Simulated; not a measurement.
# HfCrN: from a guess to a relaxed structure, part 2 of 2

Aim: relax a trial structure of HfCrN and see where it ends.

DFT PBE, scalar-relativistic, plane waves, PAW. Earlier steps stand in the parts before.

## Step 4: Full relaxation

The end of the coarse run is made exact in the group found at a tolerance of 0.06 Å and reduced to its primitive cell.

File input.yaml:

```yaml
crystal:
  lattice:
    - [4.6638792475, 0.0, 0.0]
    - [0.0, 4.6638792475, 0.0]
    - [0.0, 0.0, 4.1929243953]
  atoms:
    - { symbol: Hf, position: [0.5, 0.0, 0.0] }
    - { symbol: Hf, position: [0.0, 0.5, 0.5] }
    - { symbol: Cr, position: [0.0, 0.0, 0.0], spin: 1.34 }
    - { symbol: Cr, position: [0.0, 0.0, 0.5], spin: 1.34 }
    - { symbol: "N", position: [0.5, 0.5, 0.75], spin: 0.42 }
    - { symbol: "N", position: [0.5, 0.5, 0.25], spin: 0.42 }
basis:
  ecutwfc: 420
kpoints:
  mp_grid: { grid: [8, 8, 10] }
hamiltonian:
  xc: pbe
scf:
  occupations: { method: gaussian, width: 0.1 }
output:
  forces: true
  stress: true
  eigenvalues: true
  populations: true
magnetization:
  spin_polarized: true
relax:
  adjacent_minimum: "off"
  f_tol: 0.01
  max_steps: 80
  cell: { stress_tol: 0.05 }
```

On the command line:

```bash
$ dft run input.yaml --threads 1 --pin off --max-ram 2560MiB --backend cpu --events-out ev --progress --plain --runs-dir out
```

What it wrote:

```text
Warning: RAYON_NUM_THREADS=1 ignored (pool sized by the plan → 1); use --threads N
Engine: dft, x86_64-unknown-linux-gnu
Pseudopotentials: kind: paw
Pseudopotential: Hf, paw, valence charge 26, recommended cutoff 420 eV (normal), Hf.paw
Pseudopotential: Cr, paw, valence charge 14, recommended cutoff 420 eV (normal), Cr.paw
Pseudopotential: N, paw, valence charge 5, recommended cutoff 420 eV (normal), N.paw
Functional definition: PBE
  parameter kappa = 0.804
  parameter beta = 0.06672455060314922
  exchange = pbe_x(kappa = kappa, mu = beta*pi^2/3)
  correlation = pbe_c(beta = beta)
Crystal: 6 atoms, lattice volume = 91.204 Å³
Basis set: ecut = 420 eV, 1759 PW (Γ), exchange–correlation on 64×64×60 points (8 copies of the dense FFT grid, shifted against one another)
Bands: 57, of which v1, the nominal top of the filled ones, is band 45 counted from 1 (44 counted from 0)
Symmetry: 16 space group operations
Space group: P42/mmc (ITA 131), of the structure as read, at distance tolerance 4.5e-5 Å
Magnetic group: BNS 131.435 (UNI 1095), of the structure as read, at distance tolerance 4.5e-5 Å
k-points: 90 of 640
Non-local potential: Hf, projectors of the file, l = 0: 3, l = 1: 2, l = 2: 2, l = 3: 3
Non-local potential: Cr, projectors of the file, l = 0: 3, l = 1: 2, l = 2: 3, l = 3: 1
Non-local potential: N, projectors of the file, l = 0: 2, l = 1: 2, l = 2: 1
PAW form: soft (Blöchl's): semilocal exchange-correlation on the pseudo side does not see the compensation charge
PAW one-centre angular grid: Hf, 590 points (default); XC on 64 Gauss nodes
PAW one-centre angular grid: Cr, 590 points (default); XC on 64 Gauss nodes
PAW one-centre angular grid: N, 110 points (default); XC on 64 Gauss nodes
Initial density: superposition of atomic densities (chi_scale 0.1, normalization cell, long waves kept (reshape's long-wave potential 0.03 eV rms))
Starting moments: Σ|m| = 3.52 μB on 4 of 6 sites
Initial wavefunctions: pseudopotential atomic-orbital guess
Functional: x = pbe(κ = 0.804, μ = 0.2195149727645171), c = pbe(β = 0.06672455060314922)
SCF iter   1: F=—  HF=-38967.576179 eV  |F-HF|=—  |Δ(HF+E_count)|=         —  Δρ=1.06e-1 (↑1.06e-1 ↓8.10e-2)  dr2=4.25e1  dr2_m=2.57e-1  M=2.401 μB ∫|m|=2.463 μB  β_m=0.30  ethr=3.10e-3  ⟨swp⟩=5.2  Hψ=31278  notcnv=0
Mixer restart at iter 1: flushing history
preconditioner: auto → Kerker (q_TF=auto, 2.722 Å⁻¹)  [metal: Δε(μ)=0.001 eV  Ē_g=11.459 eV  σ=0.100 eV  W_gap=0.01  n_scr=30 (ndim 8)  ℏωp=29.6 eV  f_vac=0.000  D(μ)=6.96/eV (n_scr^D=80)]
spin=Collinear: Kerker preconditioning applied to the charge; magnetization (m = ρ↑ − ρ↓) channel mixes plain (no charge-response kernel on spin).
SCF iter   2: F=—  HF=-38959.864259 eV  |F-HF|=—  |Δ(HF+E_count)|=    7.71e0  Δρ=4.76e-2 (↑4.76e-2 ↓3.91e-2)  dr2=1.17e1  dr2_m=7.98e-2  M=2.531 μB ∫|m|=2.572 μB  β_m=0.40  ethr=3.10e-3  ⟨swp⟩=3.0  Hψ=22734  notcnv=0  defer=903
SCF iter   3: F=—  HF=-38956.995728 eV  |F-HF|=—  |Δ(HF+E_count)|=    2.87e0  Δρ=1.88e-2 (↑1.88e-2 ↓1.86e-2)  dr2=2.67e0  dr2_m=2.57e-2  M=2.558 μB ∫|m|=2.589 μB  β_m=0.59  ethr=3.10e-3  ⟨swp⟩=2.7  Hψ=18090  notcnv=0  defer=882
SCF iter   4: F=—  HF=-38958.003151 eV  |F-HF|=—  |Δ(HF+E_count)|=    1.01e0  Δρ=1.23e-2 (↑1.03e-2 ↓1.23e-2)  dr2=6.48e-1  dr2_m=4.09e-3  M=2.526 μB ∫|m|=2.549 μB  β_m=0.64  ethr=2.97e-3  ⟨swp⟩=2.6  Hψ=15642  notcnv=0  defer=864
SCF iter   5: F=—  HF=-38958.433879 eV  |F-HF|=—  |Δ(HF+E_count)|=   4.31e-1  Δρ=5.29e-3 (↑4.41e-3 ↓5.29e-3)  dr2=1.27e-1  dr2_m=2.13e-3  M=2.540 μB ∫|m|=2.557 μB  β_m=0.60  ethr=7.20e-4  ⟨swp⟩=2.1  Hψ=17667  notcnv=0  defer=861
SCF iter   6: F=—  HF=-38958.441487 eV  |F-HF|=—  |Δ(HF+E_count)|=         —  Δρ=2.98e-3 (↑2.74e-3 ↓2.98e-3)  dr2=2.16e-2  dr2_m=1.79e-3  M=2.524 μB ∫|m|=2.539 μB  β_m=0.60  ethr=1.41e-4  ⟨swp⟩=2.0  Hψ=16814  notcnv=0  defer=861
Mixer restart at iter 6: flushing history
SCF iter   7: F=—  HF=-38958.441205 eV  |F-HF|=—  |Δ(HF+E_count)|=   2.82e-4  Δρ=1.96e-3 (↑1.56e-3 ↓1.96e-3)  dr2=1.02e-2  dr2_m=7.80e-4  M=2.535 μB ∫|m|=2.549 μB  β_m=0.80  ethr=2.40e-5  ⟨swp⟩=1.2  Hψ=10675  notcnv=0  defer=856
SCF iter   8: F=—  HF=-38958.440317 eV  |F-HF|=—  |Δ(HF+E_count)|=   8.88e-4  Δρ=8.34e-4 (↑8.34e-4 ↓4.09e-4)  dr2=1.12e-3  dr2_m=7.71e-5  M=2.559 μB ∫|m|=2.571 μB  β_m=0.90  ethr=1.13e-5  ⟨swp⟩=2.0  Hψ=13807  notcnv=0  defer=859
SCF iter   9: F=—  HF=-38958.441275 eV  |F-HF|=—  |Δ(HF+E_count)|=   9.58e-4  Δρ=2.84e-4 (↑2.84e-4 ↓2.16e-4)  dr2=3.23e-4  dr2_m=6.20e-6  M=2.556 μB ∫|m|=2.567 μB  β_m=0.91  ethr=1.25e-6  ⟨swp⟩=2.0  Hψ=17980  notcnv=0  defer=849
SCF iter  10: F=—  HF=-38958.441304 eV  |F-HF|=—  |Δ(HF+E_count)|=   2.95e-5  Δρ=4.92e-4 (↑4.92e-4 ↓1.62e-4)  dr2=5.13e-4  dr2_m=3.40e-5  M=2.565 μB ∫|m|=2.576 μB  β_m=0.81  ethr=3.59e-7  ⟨swp⟩=2.0  Hψ=17803  notcnv=0  defer=850
SCF iter  11: F=—  HF=-38958.441238 eV  |F-HF|=—  |Δ(HF+E_count)|=   6.67e-5  Δρ=7.60e-5 (↑7.01e-5 ↓7.60e-5)  dr2=4.26e-5  dr2_m=1.84e-7  M=2.560 μB ∫|m|=2.571 μB  β_m=0.90  ethr=3.59e-7  ⟨swp⟩=2.0  Hψ=15302  notcnv=0  defer=849
SCF iter  12: F=—  HF=-38958.441486 eV  |F-HF|=—  |Δ(HF+E_count)|=   2.48e-4  Δρ=1.05e-4 (↑1.05e-4 ↓4.33e-5)  dr2=2.08e-5  dr2_m=1.20e-6  M=2.558 μB ∫|m|=2.569 μB  β_m=0.92  ethr=4.73e-8  ⟨swp⟩=2.0  Hψ=15429  notcnv=0  defer=842
SCF iter  13: F=—  HF=-38958.441488 eV  |F-HF|=—  |Δ(HF+E_count)|=   1.54e-6  Δρ=3.58e-5 (↑3.58e-5 ↓2.17e-5)  dr2=3.83e-6  dr2_m=1.11e-7  M=2.559 μB ∫|m|=2.570 μB  β_m=0.81  ethr=2.31e-8  ⟨swp⟩=2.0  Hψ=15249  notcnv=0  defer=842
SCF iter  14: F=—  HF=-38958.441486 eV  |F-HF|=—  |Δ(HF+E_count)|=   1.19e-6  Δρ=1.81e-5 (↑1.81e-5 ↓7.26e-6)  dr2=5.22e-7  dr2_m=8.79e-8  M=2.559 μB ∫|m|=2.570 μB  β_m=0.79  ethr=4.26e-9  ⟨swp⟩=2.0  Hψ=15920  notcnv=0  defer=842
SCF iter  15: F=—  HF=-38958.441486 eV  |F-HF|=—  |Δ(HF+E_count)|=   5.64e-8  Δρ=8.65e-6 (↑4.47e-6 ↓8.65e-6)  dr2=1.64e-7  dr2_m=5.60e-9  M=2.559 μB ∫|m|=2.570 μB  β_m=0.89  ethr=5.80e-10  ⟨swp⟩=2.1  Hψ=15373  notcnv=0  defer=842
SCF iter  16: F=—  HF=-38958.441487 eV  |F-HF|=—  |Δ(HF+E_count)|=   4.38e-8  Δρ=5.51e-6 (↑3.68e-6 ↓5.51e-6)  dr2=5.47e-9  dr2_m=1.70e-8  M=2.558 μB ∫|m|=2.570 μB  β_m=0.95  ethr=1.82e-10  ⟨swp⟩=2.0  Hψ=12325  notcnv=0  defer=842
SCF iter  17: F=—  HF=-38958.441487 eV  |F-HF|=—  |Δ(HF+E_count)|=   5.11e-9  Δρ=6.73e-6 (↑6.73e-6 ↓1.99e-6)  dr2=4.74e-8  dr2_m=1.15e-8  M=2.558 μB ∫|m|=2.569 μB  β_m=0.95  ethr=6.08e-12  ⟨swp⟩=2.5  Hψ=19101  notcnv=0  defer=842
SCF iter  18: F=—  HF=-38958.441487 eV  |F-HF|=—  |Δ(HF+E_count)|=  6.11e-10  Δρ=7.93e-7 (↑7.62e-7 ↓7.93e-7)  dr2=2.51e-9  dr2_m=4.03e-11  M=2.558 μB ∫|m|=2.569 μB  β_m=0.97  ethr=6.08e-12  ⟨swp⟩=2.5  Hψ=18776  notcnv=0  defer=842
SCF iter  19: F=-38958.441487 eV  HF=-38958.441487 eV  |F-HF|=1.29e-9  |Δ(HF+E_count)|=  1.96e-10  Δρ=5.40e-7 (↑5.40e-7 ↓3.78e-7)  dr2=1.32e-9  dr2_m=9.91e-12  M=2.558 μB ∫|m|=2.569 μB  ethr=2.79e-12  ⟨swp⟩=7.9  Hψ=37107  notcnv=0
SCF 1 converged in 19 iterations: F = -38958.441487 eV  dr2 = 1.32e-9
relax step   1: F+E_penalty+E_count = -38958.44148651 eV  Δ(F+E_penalty+E_count) = +0.000e0 eV  max|allowed force component| = 1.665e-16 eV/Å  Δτ_max = 0.0000 Å  P = -1.942 GPa  Ω = 91.204 Å³  (19 SCF iters, dr2 threshold 1.00e-7 eV, accepted)
[... from here on, the SCF cycles and remarks between the steps are left out ...]
relax step   2: F+E_penalty+E_count = -38958.49062253 eV  Δ(F+E_penalty+E_count) = -4.914e-2 eV  max|allowed force component| = 5.916e-29 eV/Å  Δτ_max = 0.0000 Å  P = -1.917 GPa  Ω = 90.055 Å³  energy of the carried Pulay correction = +1.529e-3 eV  (25 SCF iters, dr2 threshold 6.00e-7 eV, accepted)
relax step   3: F+E_penalty+E_count = -38958.58782226 eV  Δ(F+E_penalty+E_count) = -9.720e-2 eV  max|allowed force component| = 4.102e-29 eV/Å  Δτ_max = 0.0000 Å  P = +4.420 GPa  Ω = 86.017 Å³  energy of the carried Pulay correction = +7.056e-3 eV  (12 SCF iters, dr2 threshold 6.00e-7 eV, accepted)
relax step   4: F+E_penalty+E_count = -38958.62460621 eV  Δ(F+E_penalty+E_count) = -3.678e-2 eV  max|allowed force component| = 5.551e-17 eV/Å  Δτ_max = 0.0000 Å  P = +0.909 GPa  Ω = 88.194 Å³  energy of the carried Pulay correction = +3.326e-3 eV  (12 SCF iters, dr2 threshold 6.00e-7 eV, accepted)
relax step   5: F+E_penalty+E_count = -38958.62607521 eV  Δ(F+E_penalty+E_count) = -1.469e-3 eV  max|allowed force component| = 5.551e-17 eV/Å  Δτ_max = 0.0000 Å  P = +0.177 GPa  Ω = 88.752 Å³  energy of the carried Pulay correction = +2.271e-3 eV  (11 SCF iters, dr2 threshold 6.00e-7 eV, accepted)
relax step   6: F+E_penalty+E_count = -38958.62606457 eV  Δ(F+E_penalty+E_count) = +1.063e-5 eV  max|allowed force component| = 2.776e-17 eV/Å  Δτ_max = 0.0000 Å  P = -0.176 GPa  Ω = 88.941 Å³  energy of the carried Pulay correction = +2.029e-3 eV  (9 SCF iters, dr2 threshold 6.00e-7 eV, accepted)
relax step   7: F+E_penalty+E_count = -38958.62631183 eV  Δ(F+E_penalty+E_count) = -2.473e-4 eV  max|allowed force component| = 1.052e-29 eV/Å  Δτ_max = 0.0000 Å  P = +0.003 GPa  Ω = 88.834 Å³  energy of the carried Pulay correction = +2.186e-3 eV  (10 SCF iters, dr2 threshold 2.54e-7 eV, accepted)
relax step   8: F+E_penalty+E_count = -38958.62672348 eV  Δ(F+E_penalty+E_count) = -4.116e-4 eV  max|allowed force component| = 8.327e-17 eV/Å  Δτ_max = 0.0000 Å  P = +0.010 GPa  Ω = 88.834 Å³  stress off target by 9.09e-2 GPa  SCF on the basis re-selected at this cell (its energy is not comparable with the rows above)  (13 SCF iters)
relax step   9: F+E_penalty+E_count = -38958.62670142 eV  Δ(F+E_penalty+E_count) = +2.206e-5 eV  max|allowed force component| = 4.163e-17 eV/Å  Δτ_max = 0.0000 Å  P = +0.001 GPa  Ω = 88.849 Å³  energy of the carried Pulay correction = -4.233e-5 eV  (9 SCF iters, dr2 threshold 2.07e-8 eV, accepted)
relax step  10: F+E_penalty+E_count = -38958.62674906 eV  Δ(F+E_penalty+E_count) = -4.764e-5 eV  max|allowed force component| = 4.163e-17 eV/Å  Δτ_max = 0.0000 Å  P = +0.001 GPa  Ω = 88.849 Å³  stress off target by 2.51e-3 GPa  SCF on the basis re-selected at this cell (its energy is not comparable with the rows above)  (9 SCF iters)
basis re-selected at this cell: Δ(F+E_penalty+E_count) = -4.764e-5 eV, ΔP = +0.001 GPa vs the last step (what re-selecting the basis moved, of the pressure what is left beyond the Pulay correction that the steps carried, after the strain that the cell walked since its last selection, with what the two solves' SCF thresholds leave and, on support functions, any second-order correction that the steps lacked; it is no measure of the basis error at this ecutwfc). This SCF's stress stands 2.51e-3 GPa from its target on what of the cell is left free (relax.cell.stress_tol is 5.00e-2 GPa) and its largest allowed force component is 4.16e-17 eV/Å (relax.f_tol is 1.00e-2 eV/Å): within both
SCF converged after 9 iterations
Magnetization: -0.0000 μB (45.0000 up, 45.0000 down)
Absolute magnetization: 0.0000 μB (∫|ρ↑−ρ↓|, with the PAW one-centre terms)
Spin contamination: 0.0000 ħ² per cell (⟨S²⟩ above its minimum at these occupations)
Per-site moments (μB) at R_I (Å): [(1.1998322689448174e-9, 0.9797022656762165), (1.1998319187429854e-9, 0.9797022656762165), (-8.551619445602083e-7, 0.8121658510282531), (-8.551619447118846e-7, 0.8121658510282531), (-1.799245033317581e-7, 0.812165851028253), (-1.799245034038137e-7, 0.812165851028253)]
Free energy (F): -38958.626749 eV
Harris-Foulkes:  -38958.626749 eV  (|F-HF|=4.37e-11)
Internal energy: -38958.593168 eV  (E = F + TS)
E sigma→0 (E₀):  -38958.609958 eV
Entropy (-TS):   -0.033581 eV (-5.597 meV/atom)
Fermi energy:    15.672401 eV
--- Per-component energies (eV) ---
  E_band       = -436.573158
  E_kinetic    = 1788.527466
  E_local      = -14962.674481  (includes V_loc(G=0)·N_el)
  E_nonlocal   = -2223.713939
  E_hartree    = 6841.797166
  E_xc         = -994.746318
  E_vxc        = -1035.193284  (∫ρ·V_xc dr)
  E_paw        = -16507.953158  (= ΣΔE_a)
  E_vpaw       = 2312.885465  (= ΣTr[D̂ρ^β])
  E_aug_tail   = 0.000904  (compensation charges beyond the density's cutoff)
  E_ewald      = -12899.830807
  E_smearing   = -0.033581  (= −TS)
  E_closure    = 0.000000  (closes the sum)
  Σ components = -38958.626749   (vs F -38958.626749, Δ=0.00e0)
--- Forces (eV/Å), atoms counted from 1 ---
  atom   1  Hf    -0.00000000     0.00000000     0.00000000
  atom   2  Hf    -0.00000000     0.00000000     0.00000000
  atom   3  Cr     0.00000000     0.00000000     0.00000000
  atom   4  Cr     0.00000000     0.00000000     0.00000000
  atom   5  N      0.00000000     0.00000000    -0.00000000
  atom   6  N      0.00000000     0.00000000     0.00000000
  max |Σ_I F_I| component: 3.94e-30 eV/Å
--- Stress (GPa, compression-positive) ---
        0.002513       0.000000       0.000000
        0.000000       0.002513       0.000000
        0.000000       0.000000      -0.001060
  P = ⅓ Tr σ = 0.0013 GPa (0.013 kbar)
--- Band table (eV; the first three rows and the last of 180) ---
  k-point 0 ↑: bands = ["-55.7185", "-54.9101", "-46.1602", "-46.1570", "-28.8344", "-26.9876", "-26.9876", "-26.3966", "-26.3966", "-25.1443", "-14.8615", "-14.8615", "-14.8019", "-14.7638", "-14.7010", "-14.7010", "0.3534", "3.8307", "3.8329", "3.8329", "3.8392", "3.8527", "3.8615", "3.8615", "3.8656", "3.8813", "3.8877", "3.8877", "3.9064", "3.9064", "3.9084", "5.9376", "9.9518", "10.6510", "11.6741", "11.6741", "12.1737", "12.3144", "12.3144", "12.9180", "12.9491", "14.6573", "14.8181", "14.9027", "14.9027", "15.9571", "19.1301", "19.1301", "19.2528", "19.2528", "19.3844", "19.6905", "19.7172", "20.3105", "20.3105", "20.6739", "20.8609"]
[... 3 lines left out ...]
--- Relaxed structure (8 steps of the walk, 8 accepted, 2 SCFs on fresh bases) ---
  F+E_penalty+E_count = -38958.62674906 eV   max|allowed force component| = 4.163e-17 eV/Å   (the final SCF, on the basis selected at the relaxed cell)
  cell:  # Å, volume = 88.8487 Å³
    - [4.750071591157413, 1.8707762626652595e-34, 0.0]
    - [1.7834733704075475e-33, 4.750071591157413, 0.0]
    - [0.0, 0.0, 3.9377738231672885]
  atoms:
    - { symbol: Hf, position: [0.5, 4.810981369323247e-35, 1.3337274730210765e-35] }
    - { symbol: Hf, position: [-1.1250625780577773e-33, 0.5, 0.49999999999999994] }
    - { symbol: Cr, position: [6.7496227023319066e-34, -2.4881605237824347e-35, 1.3337274730210765e-35] }
    - { symbol: Cr, position: [1.0003184956120671e-33, -3.5205253440227963e-35, 0.49999999999999994] }
    - { symbol: N, position: [0.5, 0.5, 0.7499999999999999] }
    - { symbol: N, position: [0.5, 0.5, 0.24999999999999997] }
--- Löwdin populations: 6 sites ---
  site symbol       q [e]    m [muB]
     0     Hf     25.4132     0.0000
     1     Hf     25.4132     0.0000
     2     Cr     13.9833    -0.0000
     3     Cr     13.9833    -0.0000
     4      N      5.4877    -0.0000
     5      N      5.4877    -0.0000
  spilling = 0.002573 (of n_electrons = 90.000000)
```

Run time: 21 min. Hardware: 1 thread of AMD EPYC (Zen 3), shared host; peak memory 0.92 GiB.

The steps of the relaxation:

| step | energy from step 1 (eV/cell) | largest force component (eV/Å) | pressure (GPa) | volume (Å³) |
| --- | --- | --- | --- | --- |
| 1 | 0.0000 | 0.0000 | -1.94 | 91.20 |
| 2 | -0.0491 | 0.0000 | -1.92 | 90.06 |
| 3 | -0.1463 | 0.0000 | 4.42 | 86.02 |
| 4 | -0.1831 | 0.0000 | 0.91 | 88.19 |
| 5 | -0.1846 | 0.0000 | 0.18 | 88.75 |
| 6 | -0.1846 | 0.0000 | -0.18 | 88.94 |
| 7 | -0.1848 | 0.0000 | 0.00 | 88.83 |
| 8 | -0.1852 | 0.0000 | 0.01 | 88.83 |
| 9 | -0.1852 | 0.0000 | 0.00 | 88.85 |
| 10 | -0.1853 | 0.0000 | 0.00 | 88.85 |

Step 1 is the start. Steps 8, 10 each repeat the geometry before them on a plane-wave basis chosen anew, so the energy can jump there without any move.

|  | before | after | change |
| --- | --- | --- | --- |
| a (Å) | 4.664 | 4.750 | +1.8 % |
| b (Å) | 4.664 | 4.750 | +1.8 % |
| c (Å) | 4.193 | 3.938 | -6.1 % |
| volume (Å³/atom) | 15.20 | 14.81 | -2.6 % |
| shortest distance (Å) | 2.096 | 1.969 | -6.1 % |
| space group (0.01 Å) | P4_2/mmc | P4_2/mmc | same |

The run keeps the 16 symmetry operations of the start, so it could not have lowered the symmetry.

Site by site:

```
atom  Löwdin electrons
 Hf1             25.41
 Hf2             25.41
 Cr3             13.98
 Cr4             13.98
  N5              5.49
  N6              5.49
```

The Löwdin counts miss 0.23 of the 90 electrons, which the atomic orbitals do not span, so they are no charges.

## Step 5: Summary of results

This closing draws on all 2 parts. Changes of volume or cell count from the first structure of part 1.

```
                                                              quantity                                                                      value
                                symmetry at the end (tolerance 0.05 Å)                                             space group P4_2/mmc (No. 131)
                                                     conventional cell  a = 4.750 Å, b = 4.750 Å, c = 3.938 Å, α = 90.00°, β = 90.00°, γ = 90.00°
                                                                volume                                                              14.81 Å³/atom
energy over the elements (uncorrected; H, N, O, F and Cl as molecules)                                                              +1.27 eV/atom
                                                       gap on the mesh                                                               none (metal)
```

**Reading.** The space group P4_2/mmc (No. 131) is kept, and the volume per atom shrinks by 8.8 % from the first guess. The formation energy is positive, so the separate elements lie lower. No finished test with a distortion of lower symmetry is shown, so the end may be a saddle point. Spin-orbit coupling is left out for Hf. Other magnetic orders were not searched.
